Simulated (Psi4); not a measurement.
# C5H10O2 (4-methyl-1,3-dioxane) at SVWN5/6-31G(d) (spherical functions)

Aim: the energy change on altering one bond length of C5H10O2 (4-methyl-1,3-dioxane) at SVWN5/6-31G* (spherical functions), from 2 runs. 

Program for the calculation: Psi4 1.11.

3 further runs of the same task are left out: 1 that didn't finish, 2 set aside as unsound or not needed.

## Step 1: The system as given

C5H10O2: 17 atoms, total charge 0, spin state singlet. As SMILES, `CC1CCOCO1`. The coordinates come from a PBE0-D4/def2-TZVP relaxation. This is one conformer, not always the lowest.

Some bond lengths: C1–C2 1.507 Å, C2–C3 1.521 Å, C3–C4 1.517 Å, C4–O5 1.413 Å, O5–C6 1.394 Å, C2–O7 1.421 Å, C6–O7 1.393 Å, C1–H8 1.092 Å, C1–H9 1.091 Å, C1–H10 1.092 Å, C2–H11 1.104 Å, C3–H12 1.094 Å, C3–H13 1.094 Å, C4–H14 1.091 Å, C4–H15 1.102 Å, C6–H16 1.089 Å. Some angles: C1–C2–C3 113.6°, C1–C2–O7 107.7°, C3–C2–O7 109.3°, C2–C3–C4 109.4°, C3–C4–O5 110.5°, C4–O5–C6 110.6°, O5–C6–O7 113.0°, C2–O7–C6 111.5°, C1–C2–H11 109.6°, C3–C2–H11 108.5°.

## Step 2: A single-point energy at SVWN5/6-31G(d) (spherical functions)

c5h10o2.in reads:

```
memory 2.2 GB

molecule geom {
  0 1
  C
  C 1 r2
  C 2 r3 1 a3
  C 3 r4 2 a4 1 d4
  O 4 r5 3 a5 2 d5
  C 5 r6 4 a6 3 d6
  O 6 r7 5 a7 4 d7
  H 1 r8 2 a8 7 d8
  H 1 r9 8 a9 2 d9
  H 1 r10 9 a10 8 d10
  H 2 r11 7 a11 6 d11
  H 3 r12 4 a12 5 d12
  H 3 r13 12 a13 4 d13
  H 4 r14 5 a14 6 d14
  H 4 r15 14 a15 5 d15
  H 6 r16 7 a16 2 d16
  H 6 r17 16 a17 7 d17

  r2 = 1.506735
  r3 = 1.521121
  a3 = 113.57469
  r4 = 1.517281
  a4 = 109.41707
  d4 = 172.18986
  r5 = 1.412956
  a5 = 110.4772
  d5 = -52.63331
  r6 = 1.393776
  a6 = 110.60144
  d6 = 56.43446
  r7 = 1.393228
  a7 = 113.0127
  d7 = -61.39462
  r8 = 1.092216
  a8 = 110.42164
  d8 = -178.35891
  r9 = 1.091274
  a9 = 108.64851
  d9 = -121.4052
  r10 = 1.092231
  a10 = 108.38152
  d10 = 117.80072
  r11 = 1.104188
  a11 = 108.04063
  d11 = 61.63573
  r12 = 1.094157
  a12 = 110.34945
  d12 = -174.20535
  r13 = 1.094329
  a13 = 108.18205
  d13 = 119.88319
  r14 = 1.090876
  a14 = 106.7874
  d14 = 178.4025
  r15 = 1.102125
  a15 = 108.05918
  d15 = -117.65454
  r16 = 1.089442
  a16 = 107.29341
  d16 = 179.9537
  r17 = 1.106529
  a17 = 110.35967
  d17 = -119.17167
  symmetry c1
  no_reorient
  no_com
}

set globals {
  basis                6-31G*
  puream               true
  e_convergence        1e-09
  d_convergence        1e-08
  scf_type             pk
  dft_radial_points    99
  dft_spherical_points 590
}

E, wfn = energy("scf", dft_functional={"name": "SVWN5", "x_functionals": {"LDA_X": {}}, "c_functionals": {"LDA_C_VWN": {}}}, return_wfn=True)
oeprop(wfn, "MULLIKEN_CHARGES", "LOWDIN_CHARGES", "QUADRUPOLE")
print_variables()
```

Command:

```bash
$ psi4 -n 1 c5h10o2.in c5h10o2.out
```

c5h10o2.out:

```text
[...]
  Running in c1 symmetry.
[...]
  Nuclear repulsion =  341.586593894944770
[...]
  Multiplicity = 1
[...]
  Nalpha       = 28
  Nbeta        = 28
[...]
    Number of basis functions: 118
[...]
   @RKS iter   1:  -343.48244899764285    2.64699e-01   8.94418e-03 DIIS/ADIIS
[...]
   @RKS iter  13:  -344.06689205578846   -1.27329e-11   5.45807e-09 DIIS
[...]
  @RKS Final Energy:  -344.06689205578846
   => Energetics <=
    Nuclear Repulsion Energy =            341.5865938949447695
    One-Electron Energy =               -1148.3752481354404154
    Two-Electron Energy =                 507.8892336370230396
    DFT Exchange-Correlation Energy =     -45.1674714523159153
    Empirical Dispersion Energy =           0.0000000000000000
    VV10 Nonlocal Energy =                  0.0000000000000000
    Total Energy =                       -344.0668920557884576
[...]
 Multipole Moments:
 ------------------------------------------------------------------------------------
     Multipole            Electronic (a.u.)      Nuclear  (a.u.)        Total (a.u.)
 ------------------------------------------------------------------------------------
 L = 1.  Multiply by 2.5417464519 to convert [e a0] to [Debye]
 Dipole X            :          3.5912719           -4.2663728           -0.6751009
 Dipole Y            :          1.2206939           -1.4095986           -0.1889047
 Dipole Z            :          3.3927920           -3.5334254           -0.1406335
 Magnitude           :                                                    0.7149993
 L = 2.  Multiply by 1.3450342976 to convert [e a0^2] to [Debye ang]
 Quadrupole XX       :       -132.2635609          100.0254764          -32.2380845
 Quadrupole XY       :        -53.5469208           54.3042769            0.7573562
[...]
  Mulliken Charges: (a.u.)
   Center  Symbol    Alpha    Beta     Spin     Total
       1     C     3.27227  3.27227  0.00000 -0.54453
       2     C     2.96204  2.96204  0.00000  0.07592
       3     C     3.16527  3.16527  0.00000 -0.33054
       4     C     3.06962  3.06962  0.00000 -0.13924
       5     O     4.18677  4.18677  0.00000 -0.37354
       6     C     2.97568  2.97568  0.00000  0.04864
       7     O     4.19127  4.19127  0.00000 -0.38253
       8     H     0.41363  0.41363  0.00000  0.17273
       9     H     0.40561  0.40561  0.00000  0.18879
      10     H     0.40713  0.40713  0.00000  0.18575
      11     H     0.43452  0.43452  0.00000  0.13095
[...]
```

Run time: 53 s. Hardware: 1 thread of Intel Xeon Platinum 8259CL at 2.50GHz (Skylake/Cascade Lake), shared host; peak memory 0.75 GiB.

## Step 3: The distorted shape: energy and gradient at SVWN5/6-31G(d) (spherical functions)

c5h10o2.py reads:

```python
import psi4

psi4.set_memory(2200000000)
psi4.set_num_threads(1)
psi4.set_output_file('psi4.out', False)

molecule = psi4.geometry("""
C
C 1 1.506735
C 2 1.521121 1 113.57469
C 3 1.517281 2 109.41707 1 172.18986
O 4 1.412956 3 110.4772 2 -52.63331
C 5 1.393776 4 110.60144 3 56.43446
O 6 1.393228 5 113.0127 4 -61.39462
H 1 1.092216 2 110.42164 7 -178.35891
H 1 1.255 8 108.64853 2 -121.40518
H 1 1.092231 8 108.57399 9 -117.67844
H 2 1.104188 7 108.04063 6 61.63573
H 3 1.094157 4 110.34945 5 -174.20535
H 3 1.094329 12 108.18205 4 119.88319
H 4 1.090876 5 106.7874 6 178.4025
H 4 1.102125 14 108.05918 5 -117.65454
H 6 1.089442 7 107.29341 2 179.9537
H 6 1.106529 16 110.35967 7 -119.17167
units angstrom
symmetry c1
""")

psi4.set_options({
    'basis': '6-31G*',
    'puream': True,
    'e_convergence': 1e-09,
    'd_convergence': 1e-08,
    'scf_type': 'pk',
    'dft_radial_points': 99,
    'dft_spherical_points': 590,
})

result, w = psi4.gradient("scf", dft_functional={"name": "SVWN5", "x_functionals": {"LDA_X": {}}, "c_functionals": {"LDA_C_VWN": {}}}, molecule=molecule, return_wfn=True)
psi4.oeprop(w, "WIBERG_LOWDIN_INDICES", "DIPOLE", "QUADRUPOLE", title="SCF")
print('gradient / Eh bohr^-1')
print(result.np.round(6))
print(f'energy = {w.energy():.10f} Eh')
```

Command:

```bash
$ python c5h10o2.py
```

psi4.out:

```text
[...]
  Running in c1 symmetry.
[...]
  Nuclear repulsion =  340.924458411722355
[...]
  Multiplicity = 1
[...]
  Nalpha       = 28
  Nbeta        = 28
[...]
    Number of basis functions: 118
[...]
   @RKS iter   1:  -343.47208656066215    2.28648e-01   8.91372e-03 DIIS/ADIIS
[...]
   @RKS iter  13:  -344.05686397837650   -1.43814e-11   6.02341e-09 DIIS
[...]
  @RKS Final Energy:  -344.05686397837650
   => Energetics <=
    Nuclear Repulsion Energy =            340.9244584117223553
    One-Electron Energy =               -1147.0641346914376300
    Two-Electron Energy =                 507.1991599586704069
    DFT Exchange-Correlation Energy =     -45.1163476573315805
    Empirical Dispersion Energy =           0.0000000000000000
    VV10 Nonlocal Energy =                  0.0000000000000000
    Total Energy =                       -344.0568639783764979
[...]
  -Total Gradient:
     Atom            X                  Y                   Z
    ------   -----------------  -----------------  -----------------
       1       -0.000330606040    -0.058560679819     0.010353233989
       2       -0.008719803779    -0.000154030272     0.003196291579
       3        0.000069962705    -0.008269036328    -0.004172863621
       4       -0.008419524908    -0.007569297553     0.007702263400
       5       -0.000679053357     0.001687976885    -0.001248195755
       6        0.002439532416     0.012557144622     0.007336459248
       7       -0.000193007790    -0.000032888538     0.002397163614
       8        0.007115872616     0.001738236326     0.003660910277
       9        0.000385648437     0.057939491444    -0.021630202511
      10       -0.007549216259     0.001721871225     0.003538011269
      11        0.007644405135    -0.004007516112    -0.004040056565
      12        0.007377859008     0.004352588600     0.002195996475
[...]
 Multipole Moments:
 ------------------------------------------------------------------------------------
     Multipole            Electronic (a.u.)      Nuclear  (a.u.)        Total (a.u.)
 ------------------------------------------------------------------------------------
 L = 1.  Multiply by 2.5417464519 to convert [e a0] to [Debye]
 Dipole X            :          3.5910620           -4.2646609           -0.6735989
 Dipole Y            :          1.0573678           -1.2800995           -0.2227317
 Dipole Z            :          3.4717401           -3.5819916           -0.1102515
 Magnitude           :                                                    0.7179835
 L = 2.  Multiply by 1.3450342976 to convert [e a0^2] to [Debye ang]
 Quadrupole XX       :       -132.3477001          100.0177505          -32.3299496
 Quadrupole XY       :        -53.2193468           54.0217753            0.8024284
[...]
```

On the terminal:

```text
gradient / Eh bohr^-1
[[-3.3100e-04 -5.8561e-02  1.0353e-02]
 [-8.7200e-03 -1.5400e-04  3.1960e-03]
 [ 7.0000e-05 -8.2690e-03 -4.1730e-03]
 [-8.4200e-03 -7.5690e-03  7.7020e-03]
 [-6.7900e-04  1.6880e-03 -1.2480e-03]
 [ 2.4400e-03  1.2557e-02  7.3360e-03]
 [-1.9300e-04 -3.3000e-05  2.3970e-03]
 [ 7.1160e-03  1.7380e-03  3.6610e-03]
 [ 3.8600e-04  5.7939e-02 -2.1630e-02]
 [-7.5490e-03  1.7220e-03  3.5380e-03]
 [ 7.6440e-03 -4.0080e-03 -4.0400e-03]
 [ 7.3780e-03  4.3530e-03  2.1960e-03]
 [-6.8960e-03  3.9180e-03  3.4350e-03]
 [-1.2570e-03  7.9540e-03 -3.8840e-03]
 [ 8.0130e-03 -4.3580e-03 -3.2250e-03]
 [-7.7920e-03 -4.4440e-03 -2.0660e-03]
 [ 8.7920e-03 -4.4770e-03 -3.5490e-03]]
energy = -344.0568639784 Eh
```

It took 73 s on 1 thread of Intel Xeon Platinum 8259CL at 2.50GHz (Skylake/Cascade Lake), shared host; peak memory 0.75 GiB.

## Step 4: Outcome

At SVWN5/6-31G* (spherical functions):

| quantity | value |
| --- | --- |
| first shape: total energy | -344.06689 Eh |
| first shape: dipole moment | 1.82 D |
| first shape: HOMO energy | -5.79 eV |
| first shape: LUMO energy | 1.67 eV |
| first shape: HOMO–LUMO gap | 7.46 eV |
| distorted shape: total energy | -344.05686 Eh |
| distorted shape: dipole moment | 1.82 D |
| distorted shape: HOMO energy | -5.80 eV |
| distorted shape: LUMO energy | 1.57 eV |
| distorted shape: HOMO–LUMO gap | 7.37 eV |
| distorted shape: largest force on an atom | 3.180 eV/Å |
| energy change with the C1–H9 bond stretched from 1.091 to 1.255 Å | 0.273 eV |

In words: With the C1–H9 bond stretched from 1.091 to 1.255 Å the energy rises by 0.27 eV (6.3 kcal/mol). The first shape isn't relaxed at this level, so the change isn't measured from a minimum. Mulliken charges (first shape) run from -0.54 on C1 to +0.19 on H9.
